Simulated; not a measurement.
# ReB2: one candidate of a structure search

Where does this trial cell of ReB2 go when cell and atoms are let free?

Program: an electronic-structure code. Level of theory: DFT PBE, scalar-relativistic, plane waves, PAW. These are calculated values, not measurements.

## (1) The structure to begin with

It takes space group Fm-3m (No. 225, cubic). Conventional cell: a = 4.992 Å, b = 4.992 Å, c = 4.992 Å, α = 90.00°, β = 90.00°, γ = 90.00°. Re (site symmetry m-3m) has 8 B at 2.16 Å as nearest neighbours. B (site symmetry -43m) has 4 Re at 2.16 Å as nearest neighbours.

As a file:

```cif
data_structure
_symmetry_space_group_name_H-M 'Fm-3m'
_symmetry_Int_Tables_number 225
_cell_length_a 4.9915
_cell_length_b 4.9915
_cell_length_c 4.9915
_cell_angle_alpha 90.000
_cell_angle_beta 90.000
_cell_angle_gamma 90.000
_cell_volume 124.36
loop_
_atom_site_label
_atom_site_type_symbol
_atom_site_symmetry_multiplicity
_atom_site_Wyckoff_symbol
_atom_site_fract_x
_atom_site_fract_y
_atom_site_fract_z
_atom_site_occupancy
Re1 Re 4 b 0.50000 0.00000 0.00000 1
B1 B 8 c 0.25000 0.75000 0.75000 1
```

The cell is invented: random cell by space group and Wyckoff sites (Fm-3m, No. 225). Its size is a rough estimate.

## (2) Probe: one point on a coarse mesh

Input file input.yaml:

```yaml
crystal:
  lattice:
    - [0.0, 2.49575897, 2.49575897]
    - [2.49575897, 0.0, 2.49575897]
    - [2.49575897, 2.49575897, 0.0]
  atoms:
    - { symbol: Re, position: [0.5, 0.5, 0.5] }
    - { symbol: B, position: [0.25, 0.25, 0.25] }
    - { symbol: B, position: [0.75, 0.75, 0.75] }
basis:
  ecutwfc: 420
kpoints:
  mp_grid: { grid: [6, 6, 6] }
hamiltonian:
  xc: pbe
scf:
  occupations: { method: gaussian, width: 0.1 }
  lower_state_search: "off"
output:
  forces: true
  stress: true
  eigenvalues: true
```

On the command line:

```
$ dft run input.yaml --threads 1 --pin off --max-ram 2048MiB --backend cpu --events-out ev --progress --plain --runs-dir out
```

What it wrote (excerpt; [...] marks lines left out):

```text
Warning: RAYON_NUM_THREADS=1 ignored (pool sized by the plan → 1); use --threads N
[...]
Pseudopotentials: kind: paw
Pseudopotential: Re, paw, valence charge 15, recommended cutoff 420 eV (normal), Re.paw
Pseudopotential: B, paw, valence charge 3, recommended cutoff 420 eV (normal), B.paw
Functional definition: PBE
[...]
Crystal: 3 atoms, lattice volume = 31.091 Å³
Basis set: ecut = 420 eV, 609 PW (Γ), exchange–correlation on 48×48×48 points (8 copies of the dense FFT grid, shifted against one another)
Bands: 15, of which v1, the nominal top of the filled ones, is band 11 counted from 1 (10 counted from 0)
Symmetry: 48 space group operations
Space group: Fm-3m (ITA 225), of the structure as read, at distance tolerance 3.1e-5 Å
k-points: 16 of 216
[...]
SCF iter   1: F=—  HF=-11177.288526 eV  |F-HF|=—  |Δ(HF+E_count)|=         —  Δρ=1.56e-2  dr2=1.13e-1  ethr=1.77e-3  ⟨swp⟩=5.6  Hψ=1294  notcnv=0
[...]
SCF iter   6: F=-11177.264285 eV  HF=-11177.264285 eV  |F-HF|=2.80e-8  |Δ(HF+E_count)|=   4.02e-7  Δρ=6.35e-6  dr2=1.49e-8  ethr=4.76e-10  ⟨swp⟩=6.0  Hψ=957  notcnv=0
[...]
SCF converged after 6 iterations
Free energy (F): -11177.264285 eV
[...]
E sigma→0 (E₀):  -11177.259050 eV
Entropy (-TS):   -0.010471 eV (-3.490 meV/atom)
Fermi energy:    15.894025 eV
[...]
--- Forces (eV/Å), atoms counted from 1 ---
  atom   1  Re     0.00000000    -0.00000000    -0.00000000
  atom   2  B      0.00000000    -0.00000000    -0.00000000
  atom   3  B     -0.00000000     0.00000000    -0.00000000
[...]
--- Stress (GPa, compression-positive) ---
       12.258848       0.000000      -0.000000
        0.000000      12.258848       0.000000
        0.000000      -0.000000      12.258848
  P = ⅓ Tr σ = 12.2588 GPa (122.588 kbar)
--- Band table (eV; the first three rows and the last of 16) ---
  k-point 0: bands = ["-63.7499", "-25.7693", "-25.7693", "-25.7693", "3.0234", "9.8426", "9.8426", "9.8426", "14.8439", "14.8439", "16.1859", "20.2435", "20.2435", "20.2435", "26.0937"]
[...]
```

Wall time 0.93 s (1 thread of Intel Xeon Platinum 8259CL at 2.50GHz (Skylake/Cascade Lake), shared host); peak memory 0.34 GiB.

From the probe: pressure 12.3 GPa, largest force 0.00 eV/Å, gap on this mesh none (metal). A guess like this is first relaxed loosely on the coarse mesh.

## (3) A loose first relaxation

input.yaml, as its differences from that of step 2:

```diff
@@ -22 +22,6 @@
   eigenvalues: true
+relax:
+  adjacent_minimum: "off"
+  f_tol: 0.04
+  max_steps: 70
+  cell: { stress_tol: 0.4 }
```

On the command line:

```
$ dft run input.yaml --threads 1 --pin off --max-ram 2048MiB --backend cpu --events-out ev --progress --plain --runs-dir out
```

What it wrote:

```text
Warning: RAYON_NUM_THREADS=1 ignored (pool sized by the plan → 1); use --threads N
Engine: dft, x86_64-unknown-linux-gnu
Pseudopotentials: kind: paw
Pseudopotential: Re, paw, valence charge 15, recommended cutoff 420 eV (normal), Re.paw
Pseudopotential: B, paw, valence charge 3, recommended cutoff 420 eV (normal), B.paw
Functional definition: PBE
  parameter kappa = 0.804
  parameter beta = 0.06672455060314922
  exchange = pbe_x(kappa = kappa, mu = beta*pi^2/3)
  correlation = pbe_c(beta = beta)
Crystal: 3 atoms, lattice volume = 31.091 Å³
Basis set: ecut = 420 eV, 609 PW (Γ), exchange–correlation on 48×48×48 points (8 copies of the dense FFT grid, shifted against one another)
Bands: 15, of which v1, the nominal top of the filled ones, is band 11 counted from 1 (10 counted from 0)
Symmetry: 48 space group operations
Space group: Fm-3m (ITA 225), of the structure as read, at distance tolerance 3.1e-5 Å
k-points: 16 of 216
Non-local potential: Re, projectors of the file, l = 0: 3, l = 1: 2, l = 2: 2, l = 3: 1
Non-local potential: B, projectors of the file, l = 0: 2, l = 1: 2, l = 2: 1
PAW form: soft (Blöchl's): semilocal exchange-correlation on the pseudo side does not see the compensation charge
PAW one-centre angular grid: Re, 590 points (default); XC on 64 Gauss nodes
PAW one-centre angular grid: B, 110 points (default); XC on 64 Gauss nodes
Initial density: superposition of atomic densities (neutral atoms: chi_scale 0, normalization atom), corrected by the library's trained network
Initial wavefunctions: pseudopotential atomic-orbital guess
Functional: x = pbe(κ = 0.804, μ = 0.2195149727645171), c = pbe(β = 0.06672455060314922)
SCF iter   1: F=—  HF=-11177.288526 eV  |F-HF|=—  |Δ(HF+E_count)|=         —  Δρ=1.56e-2  dr2=1.13e-1  ethr=1.77e-3  ⟨swp⟩=5.6  Hψ=1294  notcnv=0
preconditioner: auto → Kerker (q_TF=auto, 2.556 Å⁻¹)  [metal: Δε(μ)=0.073 eV  Ē_g=8.650 eV  σ=0.100 eV  W_gap=0.38  n_scr=14 (ndim 8)  ℏωp=24.0 eV  f_vac=0.001  D(μ)=1.80/eV (n_scr^D=14)]
SCF iter   2: F=—  HF=-11177.264204 eV  |F-HF|=—  |Δ(HF+E_count)|=   2.43e-2  Δρ=2.59e-3  dr2=1.76e-3  ethr=5.38e-4  ⟨swp⟩=2.0  Hψ=419  notcnv=0  defer=6
SCF iter   3: F=—  HF=-11177.264088 eV  |F-HF|=—  |Δ(HF+E_count)|=   1.16e-4  Δρ=1.06e-3  dr2=8.07e-5  ethr=8.40e-6  ⟨swp⟩=2.0  Hψ=315  notcnv=0  defer=6
SCF iter   4: F=—  HF=-11177.264278 eV  |F-HF|=—  |Δ(HF+E_count)|=   1.90e-4  Δρ=1.02e-4  dr2=1.46e-6  ethr=3.84e-7  ⟨swp⟩=2.4  Hψ=383  notcnv=0  defer=6
SCF iter   5: F=—  HF=-11177.264285 eV  |F-HF|=—  |Δ(HF+E_count)|=   6.82e-6  Δρ=2.60e-5  dr2=1.90e-7  ethr=6.93e-9  ⟨swp⟩=2.0  Hψ=399  notcnv=0  defer=6
SCF iter   6: F=-11177.264285 eV  HF=-11177.264285 eV  |F-HF|=2.84e-8  |Δ(HF+E_count)|=   4.01e-7  Δρ=6.37e-6  dr2=1.49e-8  ethr=4.76e-10  ⟨swp⟩=6.0  Hψ=956  notcnv=0
SCF 1 converged in 6 iterations: F = -11177.264285 eV  dr2 = 1.49e-8
relax step   1: F+E_penalty+E_count = -11177.26428543 eV  Δ(F+E_penalty+E_count) = +0.000e0 eV  max|allowed force component| = 7.401e-17 eV/Å  Δτ_max = 0.0000 Å  P = +12.259 GPa  Ω = 31.091 Å³  (6 SCF iters, dr2 threshold 1.00e-7 eV, accepted)
Crystal: 3 atoms, lattice volume = 32.591 Å³
Initial density: handed on by an earlier stage of this run
Initial wavefunctions: those handed on with the density
iter 1 solved again at ethr=4.18e-5 eV; its pass at ethr=3.10e-3 eV (dr2=8.78e-3 eV) is discarded
SCF iter   1: F=—  HF=-11177.319017 eV  |F-HF|=—  |Δ(HF+E_count)|=         —  Δρ=4.82e-3  dr2=9.64e-3  ethr=4.18e-5  ⟨swp⟩=1.0  Hψ=1475  notcnv=0
preconditioner: auto → Kerker (q_TF=auto, 2.536 Å⁻¹)  [metal: Δε(μ)=0.077 eV  Ē_g=8.282 eV  σ=0.100 eV  W_gap=0.37  n_scr=14 (ndim 8)  ℏωp=23.5 eV  f_vac=0.001  D(μ)=2.21/eV (n_scr^D=14)]
SCF iter   2: F=—  HF=-11177.317096 eV  |F-HF|=—  |Δ(HF+E_count)|=   1.92e-3  Δρ=2.17e-3  dr2=2.15e-3  ethr=4.18e-5  ⟨swp⟩=2.2  Hψ=291  notcnv=0
SCF iter   3: F=—  HF=-11177.316731 eV  |F-HF|=—  |Δ(HF+E_count)|=   3.65e-4  Δρ=1.11e-3  dr2=6.41e-4  ethr=1.02e-5  ⟨swp⟩=1.0  Hψ=240  notcnv=0
SCF iter   4: F=—  HF=-11177.316695 eV  |F-HF|=—  |Δ(HF+E_count)|=   3.67e-5  Δρ=3.01e-4  dr2=3.60e-5  ethr=3.05e-6  ⟨swp⟩=2.3  Hψ=335  notcnv=0
SCF iter   5: F=—  HF=-11177.316735 eV  |F-HF|=—  |Δ(HF+E_count)|=   4.07e-5  Δρ=5.61e-5  dr2=8.47e-7  ethr=1.72e-7  ⟨swp⟩=2.4  Hψ=327  notcnv=0
SCF iter   6: F=-11177.316737 eV  HF=-11177.316737 eV  |F-HF|=8.28e-8  |Δ(HF+E_count)|=   1.96e-6  Δρ=1.13e-5  dr2=2.76e-8  ethr=1.43e-9  ⟨swp⟩=5.3  Hψ=1047  notcnv=0
SCF 2 converged in 6 iterations: F = -11177.316737 eV  dr2 = 2.76e-8
relax step   2: F+E_penalty+E_count = -11177.31673745 eV  Δ(F+E_penalty+E_count) = -5.245e-2 eV  max|allowed force component| = 2.776e-16 eV/Å  Δτ_max = 0.0000 Å  P = -0.158 GPa  Ω = 32.591 Å³  energy of the carried Pulay correction = -1.913e-3 eV  (6 SCF iters, dr2 threshold 3.00e-7 eV, accepted)
Initial wavefunctions: pseudopotential atomic-orbital guess (no wavefunctions were taken with the density)
iter 1 solved again at ethr=3.73e-8 eV; its pass at ethr=3.10e-3 eV (dr2=7.83e-6 eV) is discarded
SCF iter   1: F=—  HF=-11177.318732 eV  |F-HF|=—  |Δ(HF+E_count)|=         —  Δρ=1.61e-4  dr2=1.35e-6  ethr=3.73e-8  ⟨swp⟩=3.9  Hψ=1979  notcnv=0
preconditioner: auto → Kerker (q_TF=auto, 2.536 Å⁻¹)  [metal: Δε(μ)=0.019 eV  Ē_g=8.274 eV  σ=0.100 eV  W_gap=0.11  n_scr=14 (ndim 8)  ℏωp=23.5 eV  f_vac=0.000  D(μ)=2.24/eV (n_scr^D=26)]
SCF iter   2: F=—  HF=-11177.318742 eV  |F-HF|=—  |Δ(HF+E_count)|=   9.94e-6  Δρ=8.43e-5  dr2=3.19e-7  ethr=6.42e-9  ⟨swp⟩=2.1  Hψ=402  notcnv=0
SCF iter   3: F=—  HF=-11177.318743 eV  |F-HF|=—  |Δ(HF+E_count)|=   7.72e-7  Δρ=9.71e-6  dr2=1.49e-8  ethr=1.52e-9  ⟨swp⟩=2.4  Hψ=390  notcnv=0
SCF iter   4: F=-11177.318743 eV  HF=-11177.318743 eV  |F-HF|=2.40e-9  |Δ(HF+E_count)|=   1.42e-8  Δρ=2.60e-6  dr2=1.49e-9  ethr=9.14e-12  ⟨swp⟩=5.2  Hψ=900  notcnv=0
SCF 3 converged in 4 iterations: F = -11177.318743 eV  dr2 = 1.49e-9
relax step   3: F+E_penalty+E_count = -11177.31874304 eV  Δ(F+E_penalty+E_count) = -2.006e-3 eV  max|allowed force component| = 2.220e-16 eV/Å  Δτ_max = 0.0000 Å  P = -0.133 GPa  Ω = 32.591 Å³  stress off target by 1.33e-1 GPa  SCF on the basis re-selected at this cell (its energy is not comparable with the rows above)  (4 SCF iters)
basis re-selected at this cell: Δ(F+E_penalty+E_count) = -2.006e-3 eV, ΔP = +0.025 GPa vs the last step (what re-selecting the basis moved, of the pressure what is left beyond the Pulay correction that the steps carried, after the strain that the cell walked since its last selection, with what the two solves' SCF thresholds leave and, on support functions, any second-order correction that the steps lacked; it is no measure of the basis error at this ecutwfc). This SCF's stress stands 1.33e-1 GPa from its target on what of the cell is left free (relax.cell.stress_tol is 4.00e-1 GPa) and its largest allowed force component is 2.22e-16 eV/Å (relax.f_tol is 4.00e-2 eV/Å): within both
SCF converged after 4 iterations
Free energy (F): -11177.318743 eV
Harris-Foulkes:  -11177.318743 eV  (|F-HF|=2.40e-9)
Internal energy: -11177.307557 eV  (E = F + TS)
E sigma→0 (E₀):  -11177.313150 eV
Entropy (-TS):   -0.011186 eV (-3.729 meV/atom)
Fermi energy:    14.969734 eV
--- Per-component energies (eV) ---
  E_band       = -156.719458
  E_kinetic    = 633.444076
  E_local      = -1237.898832  (includes V_loc(G=0)·N_el)
  E_nonlocal   = 74.521762
  E_hartree    = 450.069229
  E_xc         = -465.980808
  E_vxc        = -377.502503  (∫ρ·V_xc dr)
  E_paw        = -8816.670329  (= ΣΔE_a)
  E_vpaw       = -149.422437  (= ΣTr[D̂ρ^β])
  E_aug_tail   = -0.000083  (compensation charges beyond the density's cutoff)
  E_ewald      = -1814.792573
  E_smearing   = -0.011186  (= −TS)
  E_closure    = -0.000000  (closes the sum)
  Σ components = -11177.318743   (vs F -11177.318743, Δ=0.00e0)
--- Forces (eV/Å), atoms counted from 1 ---
  atom   1  Re    -0.00000000     0.00000000     0.00000000
  atom   2  B      0.00000000    -0.00000000    -0.00000000
  atom   3  B     -0.00000000     0.00000000     0.00000000
  max |Σ_I F_I| component: 7.40e-17 eV/Å
--- Stress (GPa, compression-positive) ---
       -0.132654       0.000000       0.000000
        0.000000      -0.132654       0.000000
        0.000000       0.000000      -0.132654
  P = ⅓ Tr σ = -0.1327 GPa (-1.327 kbar)
--- Band table (eV; the first three rows and the last of 16) ---
  k-point 0: bands = ["-64.6930", "-26.6810", "-26.6810", "-26.6810", "2.4825", "9.2509", "9.2509", "9.2509", "14.0163", "14.0163", "15.0558", "19.2611", "19.2611", "19.2611", "24.6652"]
  k-point 1: bands = ["-64.6923", "-26.7060", "-26.6853", "-26.6853", "2.9949", "8.6990", "9.5447", "9.5447", "13.6352", "13.6352", "16.0176", "18.4882", "19.4213", "19.4213", "21.0115"]
  k-point 2: bands = ["-64.6909", "-26.7552", "-26.6937", "-26.6937", "4.2895", "7.8664", "10.0521", "10.0521", "13.6463", "13.6463", "15.3216", "17.1424", "17.7719", "17.7719", "21.2902"]
  k-point 15: bands = ["-64.6893", "-26.7618", "-26.7352", "-26.7221", "7.4593", "7.7142", "8.2472", "10.3787", "12.9403", "13.4513", "13.5410", "15.2172", "17.0072", "21.1352", "22.8390"]
--- Relaxed structure (2 steps of the walk, 2 accepted, 1 SCFs on fresh bases) ---
  F+E_penalty+E_count = -11177.31874304 eV   max|allowed force component| = 2.220e-16 eV/Å   (the final SCF, on the basis selected at the relaxed cell)
  cell:  # Å, volume = 32.5915 Å³
    - [1.528611609868677e-34, 2.535272258560916, 2.535272258560916]
    - [2.535272258560916, -6.623983642764267e-34, 2.535272258560916]
    - [2.535272258560916, 2.535272258560916, -1.0190744065791179e-34]
  atoms:
    - { symbol: Re, position: [0.5000000000000001, 0.5000000000000001, 0.5000000000000001] }
    - { symbol: B, position: [0.25000000000000006, 0.25000000000000006, 0.25000000000000006] }
    - { symbol: B, position: [0.75, 0.75, 0.75] }
```

Wall time 2.7 s (1 thread of Intel Xeon Platinum 8259CL at 2.50GHz (Skylake/Cascade Lake), shared host); peak memory 0.34 GiB.

Step by step:

```csv
step,E - E(step 1) (eV/cell),largest force component (eV/Å),pressure (GPa),volume (Å³)
1,0.0000,0.0000,12.26,31.09
2,-0.0525,0.0000,-0.16,32.59
3,-0.0545,0.0000,-0.13,32.59
```

Step 1 is the start. Step 3 repeats the geometry before it on a plane-wave basis chosen anew for that cell, so its energy need not be comparable with the rows above.

Lengths and angles in the start's conventional setting:

|  | before | after | change |
| --- | --- | --- | --- |
| a (Å) | 4.992 | 5.071 | +1.6 % |
| b (Å) | 4.992 | 5.071 | +1.6 % |
| c (Å) | 4.992 | 5.071 | +1.6 % |
| volume (Å³/atom) | 10.36 | 10.86 | +4.8 % |
| shortest distance (Å) | 2.161 | 2.196 | +1.6 % |
| space group (0.01 Å) | Fm-3m | Fm-3m | same |

The run keeps the 48 symmetry operations of the start, so it could not have lowered the symmetry.

## (4) Spin check on a coarse mesh

Input file input.yaml:

```yaml
crystal:
  lattice:
    - [0.0, 2.5352722586, 2.5352722586]
    - [2.5352722586, 0.0, 2.5352722586]
    - [2.5352722586, 2.5352722586, 0.0]
  atoms:
    - { symbol: Re, position: [0.5, 0.5, 0.5], spin: 1.0 }
    - { symbol: B, position: [0.25, 0.25, 0.25] }
    - { symbol: B, position: [0.75, 0.75, 0.75] }
basis:
  ecutwfc: 420
kpoints:
  mp_grid: { grid: [6, 6, 6] }
hamiltonian:
  xc: pbe
scf:
  occupations: { method: gaussian, width: 0.1 }
  lower_state_search: "off"
output:
  forces: true
  stress: true
  eigenvalues: true
  populations: true
magnetization:
  spin_polarized: true
```

On the command line:

```
$ dft run input.yaml --threads 1 --pin off --max-ram 2048MiB --backend cpu --events-out ev --progress --plain --runs-dir out
```

What it wrote (excerpt; [...] marks lines left out):

```text
[...]
SCF converged after 16 iterations
Magnetization: -0.0000 μB (10.5000 up, 10.5000 down)
Absolute magnetization: 0.0000 μB (∫|ρ↑−ρ↓|, with the PAW one-centre terms)
Spin contamination: 0.0000 ħ² per cell (⟨S²⟩ above its minimum at these occupations)
Per-site moments (μB) at R_I (Å): [(-9.658069387862978e-6, 0.9056891998512395), (6.251436503043424e-7, 0.9056891998512395), (6.251436503527504e-7, 0.9056891998512395)]
Free energy (F): -11177.318743 eV
[...]
E sigma→0 (E₀):  -11177.313150 eV
Entropy (-TS):   -0.011186 eV (-3.729 meV/atom)
Fermi energy:    14.969719 eV
[...]
--- Forces (eV/Å), atoms counted from 1 ---
  atom   1  Re     0.00000000    -0.00000000    -0.00000000
  atom   2  B      0.00000000     0.00000000     0.00000000
  atom   3  B     -0.00000000     0.00000000    -0.00000000
[...]
--- Stress (GPa, compression-positive) ---
       -0.132600       0.000000      -0.000000
        0.000000      -0.132600      -0.000000
        0.000000      -0.000000      -0.132600
  P = ⅓ Tr σ = -0.1326 GPa (-1.326 kbar)
--- Band table (eV; the first three rows and the last of 32) ---
  k-point 0 ↑: bands = ["-64.6930", "-26.6810", "-26.6810", "-26.6810", "2.4825", "9.2509", "9.2509", "9.2509", "14.0163", "14.0163", "15.0558", "19.2611", "19.2611", "19.2611", "24.6652"]
[...]
--- Löwdin populations: 3 sites ---
  site symbol       q [e]    m [muB]
     0     Re     14.3358    -0.0000
     1      B      3.3024     0.0000
     2      B      3.3024     0.0000
  spilling = 0.002830 (of n_electrons = 21.000000)
```

It took 2.6 s on 1 thread of Intel Xeon Platinum 8259CL at 2.50GHz (Skylake/Cascade Lake), shared host; peak memory 0.31 GiB.

By site:

```tsv
atom	Löwdin electrons
Re1	14.34
B2	3.30
B3	3.30
```

The same cell is solved with trial moments on Re. The largest site moment that stays is 0.00 μB and the cell's total 0.00 μB. The workflow keeps spin only above 0.25 μB on a site, so the next run goes without spin.

(Part 1 of 2 ends here.)
